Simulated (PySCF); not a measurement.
# BiBr (triplet) at other levels of theory

What do other methods print for BiBr (triplet)?

Method: method and basis as typed in the scripts; program: PySCF 2.14.0.

4 further runs of the same task are left out: 4 that didn't finish.

## 1. Starting geometry

BiBr (triplet): 2 atoms, charge 0, spin multiplicity 3.

Bond lengths: Bi1–Br2 2.575 Å.

## 2. Base script

Input file input.py:

```python
from pyscf import gto, scf

mol = gto.M(
    atom='Bi 0 0 0; Br 0 0 2.575',
    basis='sbkjc',
    ecp={'Bi': 'sbkjc', 'Br': 'sbkjc'},
    charge=0,
    spin=2,
    verbose=3,
)
mf = scf.UHF(mol)
mf.kernel()
mf.mulliken_pop()
mf.dip_moment()
print('orbital energies (hartree):', [e[max(0, n-3):n+3].round(4) for e, n in zip(mf.mo_energy, mol.nelec)])
```

On the command line:

```sh
> OMP_NUM_THREADS=1 python input.py
```

Standard output:

```text
WARN: HOMO -0.0879222804745485 >= LUMO -0.0879222804745489

converged SCF energy = -18.484280071892  <S^2> = 2.0142567  2S+1 = 3.0094895
 ** Mulliken pop       alpha | beta **
pop of  0 Bi 6s        0.94966 | 0.95451
pop of  0 Bi 7s        0.06589 | 0.03600
pop of  0 Bi 6px       0.90398 | 0.02412
pop of  0 Bi 6py       0.90398 | 0.02412
pop of  0 Bi 6pz       0.35107 | 0.24783
pop of  0 Bi 7px       0.09997 | 0.00225
pop of  0 Bi 7py       0.09997 | 0.00225
pop of  0 Bi 7pz      -0.02416 | -0.01983
pop of  1 Br 4s        0.86238 | 0.86134
pop of  1 Br 5s        0.12682 | 0.13040
pop of  1 Br 4px       0.75538 | 0.71824
pop of  1 Br 4py       0.75538 | 0.71824
pop of  1 Br 4pz       0.54799 | 0.64355
pop of  1 Br 5px       0.24068 | 0.25538
pop of  1 Br 5py       0.24068 | 0.25538
pop of  1 Br 5pz       0.12036 | 0.14620
In total             7.00000 | 5.00000
 ** Mulliken atomic charges   ( Nelec_alpha | Nelec_beta ) **
charge of  0Bi =      0.37840  (     3.35034      1.27126 )
charge of  1Br =     -0.37840  (     3.64966      3.72874 )
Dipole moment(X, Y, Z, Debye): -0.00000,  0.00000, -4.20673
orbital energies (hartree): [array([-0.4222, -0.3283, -0.3283,  0.0099,  0.1695,  0.1695]), array([-0.4148, -0.405 , -0.405 , -0.0017, -0.0017,  0.0384])]
```

It took 0.59 s on 1 thread of Arm Neoverse V2, shared host; peak memory 0.11 GiB.

Base result: E(SCF) = -18.484280 Eh, ⟨S²⟩ = 2.014, μ = 4.21 D.

The bond length is a typed value, not an optimised one. The triplet is typed in the script; nothing here shows that it is the ground state.

## 3. MP2

Run 1 changes step after the SCF: analyze → mp2.

input.py, as its differences from that of step 2:

```diff
@@ -1,2 +1,2 @@
-from pyscf import gto, scf
+from pyscf import gto, scf, mp
 
@@ -12,3 +12,3 @@
 mf.kernel()
-mf.mulliken_pop()
+mp.MP2(mf).kernel()
 mf.dip_moment()
```

On the command line:

```sh
> OMP_NUM_THREADS=1 python input.py
```

Standard output:

```text
WARN: HOMO -0.0879222804745485 >= LUMO -0.0879222804745489

converged SCF energy = -18.484280071892  <S^2> = 2.0142567  2S+1 = 3.0094895
E(UMP2) = -18.5226885306929  E_corr = -0.038408458800845
E(SCS-UMP2) = -18.5234605782625  E_corr = -0.0391805063704081
Dipole moment(X, Y, Z, Debye): -0.00000,  0.00000, -4.20673
orbital energies (hartree): [array([-0.4222, -0.3283, -0.3283,  0.0099,  0.1695,  0.1695]), array([-0.4148, -0.405 , -0.405 , -0.0017, -0.0017,  0.0384])]
```

Wall time 0.66 s (1 thread of Arm Neoverse V2, shared host).

Outcome: E(SCF) = -18.484280 Eh (no change), E(MP2) − E(SCF) = -0.03841 Eh, ⟨S²⟩ = 2.014, μ = 4.21 D (of the SCF density).

## 4. Stability test

Run 2 changes step after the SCF: analyze → stability.

input.py, as its differences from that of step 2:

```diff
@@ -12,3 +12,3 @@
 mf.kernel()
-mf.mulliken_pop()
+mf.stability(internal=True, external=True)
 mf.dip_moment()
```

On the command line:

```sh
> OMP_NUM_THREADS=1 python input.py
```

Standard output:

```text
WARN: HOMO -0.0879222804745485 >= LUMO -0.0879222804745489

converged SCF energy = -18.484280071892  <S^2> = 2.0142567  2S+1 = 3.0094895
<class 'pyscf.scf.uhf.UHF'> wavefunction is stable in the internal stability analysis
<class 'pyscf.scf.uhf.UHF'> wavefunction is stable in the real -> complex stability analysis
<class 'pyscf.scf.uhf.UHF'> wavefunction is stable in the UHF/UKS -> GHF/GKS stability analysis
Dipole moment(X, Y, Z, Debye): -0.00000,  0.00000, -4.20673
orbital energies (hartree): [array([-0.4222, -0.3283, -0.3283,  0.0099,  0.1695,  0.1695]), array([-0.4148, -0.405 , -0.405 , -0.0017, -0.0017,  0.0384])]
```

Wall time 0.71 s (1 thread of Arm Neoverse V2, shared host).

Result: E(SCF) = -18.484280 Eh (no change), ⟨S²⟩ = 2.014, μ = 4.21 D, internal stable; real -> complex stable; UHF/UKS -> GHF/GKS stable.

## 5. M06 (UKS)

Run 3 changes functional: none (Hartree–Fock) → m06; SCF type: UHF → UKS.

input.py, as its differences from that of step 2:

```diff
@@ -1,2 +1,2 @@
-from pyscf import gto, scf
+from pyscf import gto, dft
 
@@ -10,3 +10,3 @@
 )
-mf = scf.UHF(mol)
+mf = dft.UKS(mol, xc='m06')
 mf.kernel()
```

On the command line:

```sh
> OMP_NUM_THREADS=1 python input.py
```

Standard output:

```text
converged SCF energy = -18.8049341891168  <S^2> = 2.0018381  2S+1 = 3.0012251
 ** Mulliken pop       alpha | beta **
pop of  0 Bi 6s        0.97907 | 0.96891
pop of  0 Bi 7s        0.03084 | 0.04058
pop of  0 Bi 6px       0.88969 | 0.07620
pop of  0 Bi 6py       0.88969 | 0.07620
pop of  0 Bi 6pz       0.32699 | 0.28615
pop of  0 Bi 7px       0.11316 | 0.00535
pop of  0 Bi 7py       0.11316 | 0.00535
pop of  0 Bi 7pz      -0.02509 | -0.02111
pop of  1 Br 4s        0.88132 | 0.87862
pop of  1 Br 5s        0.11254 | 0.11424
pop of  1 Br 4px       0.76438 | 0.68222
pop of  1 Br 4py       0.76438 | 0.68222
pop of  1 Br 4pz       0.59014 | 0.61983
pop of  1 Br 5px       0.23278 | 0.23623
pop of  1 Br 5py       0.23278 | 0.23623
pop of  1 Br 5pz       0.10419 | 0.11279
In total             7.00000 | 5.00000
 ** Mulliken atomic charges   ( Nelec_alpha | Nelec_beta ) **
charge of  0Bi =      0.24489  (     3.31749      1.43763 )
charge of  1Br =     -0.24489  (     3.68251      3.56237 )
Dipole moment(X, Y, Z, Debye): -0.00000,  0.00000, -2.92391
orbital energies (hartree): [array([-0.3178, -0.2175, -0.2175, -0.0783,  0.0822,  0.0852]), array([-0.3372, -0.3065, -0.3065, -0.1378, -0.1378, -0.0647])]
```

Run time: 1.7 s. Hardware: 1 thread of Arm Neoverse V2, shared host; peak memory 0.15 GiB.

Outcome: E(SCF) = -18.804934 Eh, ⟨S²⟩ = 2.002, μ = 2.92 D.

## 6. Tpssh (UKS)

Run 4 changes functional: none (Hartree–Fock) → tpssh; SCF type: UHF → UKS.

input.py, as its differences from that of step 2:

```diff
@@ -1,2 +1,2 @@
-from pyscf import gto, scf
+from pyscf import gto, dft
 
@@ -10,3 +10,3 @@
 )
-mf = scf.UHF(mol)
+mf = dft.UKS(mol, xc='tpssh')
 mf.kernel()
```

On the command line:

```sh
> OMP_NUM_THREADS=1 python input.py
```

Standard output:

```text
converged SCF energy = -18.8709304296533  <S^2> = 2.0036312  2S+1 = 3.0024199
 ** Mulliken pop       alpha | beta **
pop of  0 Bi 6s        0.97316 | 0.97062
pop of  0 Bi 7s        0.04030 | 0.02846
pop of  0 Bi 6px       0.90300 | 0.05781
pop of  0 Bi 6py       0.90300 | 0.05781
pop of  0 Bi 6pz       0.34158 | 0.29261
pop of  0 Bi 7px       0.09985 | 0.00672
pop of  0 Bi 7py       0.09985 | 0.00672
pop of  0 Bi 7pz      -0.02136 | -0.02059
pop of  1 Br 4s        0.88565 | 0.88383
pop of  1 Br 5s        0.10883 | 0.11232
pop of  1 Br 4px       0.76426 | 0.69852
pop of  1 Br 4py       0.76426 | 0.69852
pop of  1 Br 4pz       0.57291 | 0.61655
pop of  1 Br 5px       0.23289 | 0.23695
pop of  1 Br 5py       0.23289 | 0.23695
pop of  1 Br 5pz       0.09894 | 0.11620
In total             7.00000 | 5.00000
 ** Mulliken atomic charges   ( Nelec_alpha | Nelec_beta ) **
charge of  0Bi =      0.26046  (     3.33938      1.40015 )
charge of  1Br =     -0.26046  (     3.66062      3.59985 )
Dipole moment(X, Y, Z, Debye): -0.00000,  0.00000, -3.00426
orbital energies (hartree): [array([-0.3003, -0.2164, -0.2164, -0.0955,  0.0953,  0.0953]), array([-0.3225, -0.2854, -0.2854, -0.1274, -0.1274, -0.0719])]
```

It took 1.9 s on 1 thread of Arm Neoverse V2, shared host.

This run: E(SCF) = -18.870930 Eh, ⟨S²⟩ = 2.004, μ = 3.00 D.

## 7. Comparison

| run | E(SCF) (hartree) | from base (eV) | SCF dipole (D) | after the SCF |
| --- | --- | --- | --- | --- |
| base | -18.484280 | 0 | 4.21 | n/a |
| MP2 | -18.484280 | 0.0000 | 4.21 | MP2 correlation -1.045 eV |
| stability test | -18.484280 | 0.0000 | 4.21 | stable |
| m06 (UKS) | -18.804934 | not comparable | 2.92 | n/a |
| tpssh (UKS) | -18.870930 | not comparable | 3.00 | n/a |

Wall time on 1 thread of Arm Neoverse V2, shared host, start-up included: base 0.59 s; MP2 0.66 s; stability test 0.71 s; m06 (UKS) 1.7 s; tpssh (UKS) 1.9 s.

What this shows: Total energies of different functionals can't be compared with each other; differences within one functional can.
